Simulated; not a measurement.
# CH₇B₂NSe, SMILES BB(N)[Se]C: energies of removing a hydrogen

With the program, Python API.

Interactive session:
```pycon
>>> import dft
>>> from ase import Atoms
>>> def energy_of(molecule, charge=0, unpaired=0):
...     calc = molecule.calculation().basis(gaussian='6-31G*').functional('PBE0', dispersion='d3bj')
...     if charge:
...         calc = calc.charge(charge)
...     if unpaired:
...         calc = calc.spin('collinear', total=unpaired)
...     return calc.run().report['free_energy_ev']
...
>>> def without(molecule, index):
...     rest = dft.Crystal.molecule()
...     for i, site in enumerate(molecule.cartesian_sites):
...         if i != index:
...             rest = rest.atom(site.symbol, site.position_ang)
...     return rest
...
>>> atoms = Atoms(['B', 'B', 'N', 'Se', 'C', 'H', 'H', 'H', 'H', 'H', 'H', 'H'], positions=[
...     (0.2698, 1.4497, 1.158),
...     (-0.5416, 0.1159, 0.6084),
...     (-1.9685, 0.189, -0.0029),
...     (0.4804, -1.6452, 0.7334),
...     (1.1937, -1.4468, -1.0489),
...     (1.3101, 1.446, 1.5976),
...     (-0.2972, 2.5415, 1.0726),
...     (-2.524, 0.6329, 0.722),
...     (-1.8926, 0.8622, -0.7577),
...     (0.3921, -1.3445, -1.7695),
...     (1.8012, -2.3291, -1.2441),
...     (1.8537, -0.5269, -1.0351),
... ])
>>> molecule = dft.Crystal.molecule_from_ase(atoms)
>>> whole = energy_of(molecule, 0)
>>> hydrogen = energy_of(dft.Crystal.molecule().atom('H', (0, 0, 0)), 0, 1)
>>> print(f'E(molecule) = {whole:.5f} eV, E(H) = {hydrogen:.5f} eV')
E(molecule) = -69320.90080 eV, E(H) = -13.58146 eV
>>> for index in [6, 8, 11]:
...     radical = energy_of(without(molecule, index), 0, 1)
...     print(f'H{index}: homolysis {23.060548 * (radical + hydrogen - whole):.1f} kcal/mol')
...     anion = energy_of(without(molecule, index), -1)
...     print(f'H{index}: loss of a proton {23.060548 * (anion - whole):.1f} kcal/mol')
...
H6: homolysis 91.4 kcal/mol
H6: loss of a proton 390.7 kcal/mol
H8: homolysis 90.3 kcal/mol
H8: loss of a proton 366.8 kcal/mol
H11: homolysis 103.7 kcal/mol
H11: loss of a proton 396.5 kcal/mol
```

Caveats:
- The settings weren't tested for convergence.
- The geometry is a force-field or estimated start, not a minimum of this method, and the basis set is short of its limit. All parts are taken at fixed geometry, without zero-point energy.
- The spin-orbit lowering of heavy atoms is left out.
- Anions want diffuse functions, which this basis lacks.
- Finished in 80 s on 1 thread of Arm Neoverse V1, on a shared host, peak memory 0.43 GiB.
